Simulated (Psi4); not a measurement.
# TPSSh/aug-cc-pVDZ run of GeH3F (fluorogermane)

Aim: the vertical ionisation energy of GeH3F (fluorogermane) at TPSSh/aug-cc-pVDZ, from 2 runs. Input form: a Python script.

The results are computed with Psi4 1.11.

## (1) Starting point

GeH3F has 5 atoms, charge 0, and is taken as a singlet. SMILES: `[F][GeH3]`. The coordinates come from a PBE0-D4/def2-TZVP relaxation.

Bond lengths: F1–Ge2 1.742 Å, Ge2–H3 1.533 Å, Ge2–H4 1.533 Å, Ge2–H5 1.533 Å. Angles: F1–Ge2–H3 106.2°, F1–Ge2–H4 106.2°, F1–Ge2–H5 106.3°, H3–Ge2–H4 112.5°, H3–Ge2–H5 112.5°, H4–Ge2–H5 112.5°.

## (2) The energy at TPSSh/aug-cc-pVDZ

run.py

```python
import psi4

psi4.set_memory('1600 MB')
psi4.set_num_threads(1)
psi4.core.set_output_file('fgeh3.out', False)

geom = psi4.geometry("""
0 1
F     -1.97759839     0.89629710     2.19623970
Ge     0.12887932    -0.07861261    -0.13757206
H      2.51522547    -0.96753978     1.24457363
H     -1.18637006    -2.22609737    -1.57074035
H      0.61434996     2.23667984    -1.81054660
units au
symmetry c1
no_reorient
no_com
""")

options = {'basis': 'aug-cc-pVDZ', 'reference': 'rks', 'puream': True, 'e_convergence': 1e-09, 'd_convergence': 1e-08, 'scf_type': 'pk', 'dft_radial_points': 99, 'dft_spherical_points': 590}
psi4.set_options(options)

e, wfn = psi4.energy('tpssh', molecule=geom, return_wfn=True)
psi4.oeprop(wfn, 'DIPOLE', 'WIBERG_LOWDIN_INDICES', 'LOWDIN_CHARGES')
print('E =', round(e, 9))
```

On the command line:

```sh
$ python run.py
```

fgeh3.out:

```text
[...]
  Running in c1 symmetry.
[...]
  Nuclear repulsion =  126.699030089755894
[...]
  Multiplicity = 1
[...]
  Nalpha       = 22
  Nbeta        = 22
[...]
    Number of basis functions: 86
[...]
   @RKS iter   1: -2177.89427222716722   -2.74446e+00   1.45825e-02 ADIIS/DIIS
[...]
   @RKS iter  10: -2178.62026229303774   -4.54747e-13   2.33084e-09 DIIS
[...]
    Orbital Energies [Eh]
    ---------------------
    Doubly Occupied:
       1A   -398.541951     2A    -49.654460     3A    -44.148187
       4A    -44.147183     5A    -44.147183     6A    -24.594733
       7A     -6.206329     8A     -4.374310     9A     -4.369795
      10A     -4.369794    11A     -1.219241    12A     -1.201460
      13A     -1.201460    14A     -1.198025    15A     -1.198025
      16A     -1.111002    17A     -0.559542    18A     -0.409445
      19A     -0.396692    20A     -0.396684    21A     -0.330390
      22A     -0.330368
[...]
  @RKS Final Energy: -2178.62026229303774
   => Energetics <=
    Nuclear Repulsion Energy =            126.6990300897558939
    One-Electron Energy =               -3287.0106018593205590
    Two-Electron Energy =                1063.4030001918094968
    DFT Exchange-Correlation Energy =     -81.7116907152824865
    Empirical Dispersion Energy =           0.0000000000000000
    VV10 Nonlocal Energy =                  0.0000000000000000
    Total Energy =                      -2178.6202622930377402
[...]
 Multipole Moments:
 ------------------------------------------------------------------------------------
     Multipole            Electronic (a.u.)      Nuclear  (a.u.)        Total (a.u.)
 ------------------------------------------------------------------------------------
 L = 1.  Multiply by 2.5417464519 to convert [e a0] to [Debye]
 Dipole X            :         12.2621165          -11.7310419            0.5310746
 Dipole Y            :         -4.8397309            4.5941131           -0.2456178
 Dipole Z            :        -13.8156461           13.2271381           -0.5885081
 Magnitude           :                                                    0.8298856
[...]
```

The script printed:

```text
E = -2178.620262293
```

It took 71 s on 1 thread of Intel Xeon Platinum 8259CL at 2.50GHz (Skylake/Cascade Lake), shared host; peak memory 1.1 GiB.

## (3) The doublet cation

fgeh3.xyz

```xyz
5
FGeH3
F     -1.046500     0.474300     1.162200
Ge     0.068200    -0.041600    -0.072800
H      1.331000    -0.512000     0.658600
H     -0.627800    -1.178000    -0.831200
H      0.325100     1.183600    -0.958100
```

fgeh3.py

```python
import psi4

psi4.set_memory('1600 MB')
psi4.set_num_threads(1)
psi4.core.set_output_file('output.dat', False)

with open('fgeh3.xyz') as f:
    atoms = ''.join(f.readlines()[2:])
molecule = psi4.geometry('1 2\n' + atoms + 'symmetry c1')

psi4.set_options({
    'basis': 'aug-cc-pVDZ',
    'reference': 'uks',
    'puream': True,
    'e_convergence': 1e-09,
    'd_convergence': 1e-08,
    'scf_type': 'pk',
    'dft_radial_points': 99,
    'dft_spherical_points': 590,
    'maxiter': 100,
})

energy_value, wavefunction = psi4.energy('tpssh', return_wfn=True)
psi4.oeprop(wavefunction, 'DIPOLE', 'MAYER_INDICES', 'WIBERG_LOWDIN_INDICES')
print(f'tpssh energy: {energy_value:.10f} Eh')
```

On the command line:

```sh
$ python fgeh3.py
```

output.dat:

```text
[...]
  Running in c1 symmetry.
[...]
  Nuclear repulsion =  126.699029936138061
[...]
  Multiplicity = 2
[...]
  Nalpha       = 22
  Nbeta        = 21
[...]
    Number of basis functions: 86
[...]
   @UKS iter   1: -2177.48542438737104   -2.33561e+00   1.47080e-02 DIIS/ADIIS
[...]
   @UKS iter  22: -2178.17553138720905   -5.45697e-12   4.26371e-09 DIIS
[...]
   @S^2 Observed:                7.596544816E-01
[...]
    Orbital Energies [Eh]
    ---------------------
    Alpha Occupied:
       1A   -398.838094     2A    -49.950399     3A    -44.444596
       4A    -44.443790     5A    -44.442242     6A    -24.917690
       7A     -6.501466     8A     -4.669669     9A     -4.667850
      10A     -4.661632    11A     -1.516343    12A     -1.499566
      13A     -1.494184    14A     -1.493428    15A     -1.492193
      16A     -1.418406    17A     -0.856674    18A     -0.720297
      19A     -0.701438    20A     -0.681523    21A     -0.651604
      22A     -0.605569
    Alpha Virtual:
      23A     -0.274747    24A     -0.237148    25A     -0.200303
[...]
  @UKS Final Energy: -2178.17553138720905
   => Energetics <=
    Nuclear Repulsion Energy =            126.6990299361380607
    One-Electron Energy =               -3274.0416958346422689
    Two-Electron Energy =                1050.5568037641764931
    DFT Exchange-Correlation Energy =     -81.3896692528813333
    Empirical Dispersion Energy =           0.0000000000000000
    VV10 Nonlocal Energy =                  0.0000000000000000
    Total Energy =                      -2178.1755313872090483
  UHF NO Occupations:
  HONO-2 :   20  A 1.9994844
  HONO-1 :   21  A 1.9962272
[...]
 Multipole Moments:
 ------------------------------------------------------------------------------------
     Multipole            Electronic (a.u.)      Nuclear  (a.u.)        Total (a.u.)
 ------------------------------------------------------------------------------------
 L = 1.  Multiply by 2.5417464519 to convert [e a0] to [Debye]
 Dipole X            :          0.7333088            0.2320869            0.9653957
 Dipole Y            :         -0.3142489           -0.1077987           -0.4220476
 Dipole Z            :         -0.3169849           -0.2568343           -0.5738193
 Magnitude           :                                                    1.1997423
[...]
```

Standard output:

```text
tpssh energy: -2178.1755313872 Eh
```

Wall time 2.6 min (1 thread of Intel Xeon Platinum 8259CL at 2.50GHz (Skylake/Cascade Lake), shared host); peak memory 1.1 GiB.

## (4) Summary of results

Level: TPSSh/aug-cc-pVDZ.

| quantity | value |
| --- | --- |
| singlet GeH3F: total energy | -2178.62026 Eh |
| singlet GeH3F: dipole moment | 2.11 D |
| singlet GeH3F: HOMO energy | -8.99 eV |
| singlet GeH3F: LUMO energy | -0.87 eV |
| singlet GeH3F: HOMO–LUMO gap | 8.12 eV |
| doublet cation: total energy | -2178.17553 Eh |
| doublet cation: HOMO energy (highest over α and β) | -15.99 eV |
| doublet cation: LUMO energy (lowest over α and β) | -15.18 eV |
| doublet cation: ⟨S²⟩ | 0.760 |
| vertical ionisation energy (to the doublet cation) | 12.102 eV |

What this shows: Removing an electron at fixed nuclei costs 12.10 eV (1168 kJ/mol). The negative HOMO energy of the first species, 8.99 eV, lies 3.11 eV below that difference.
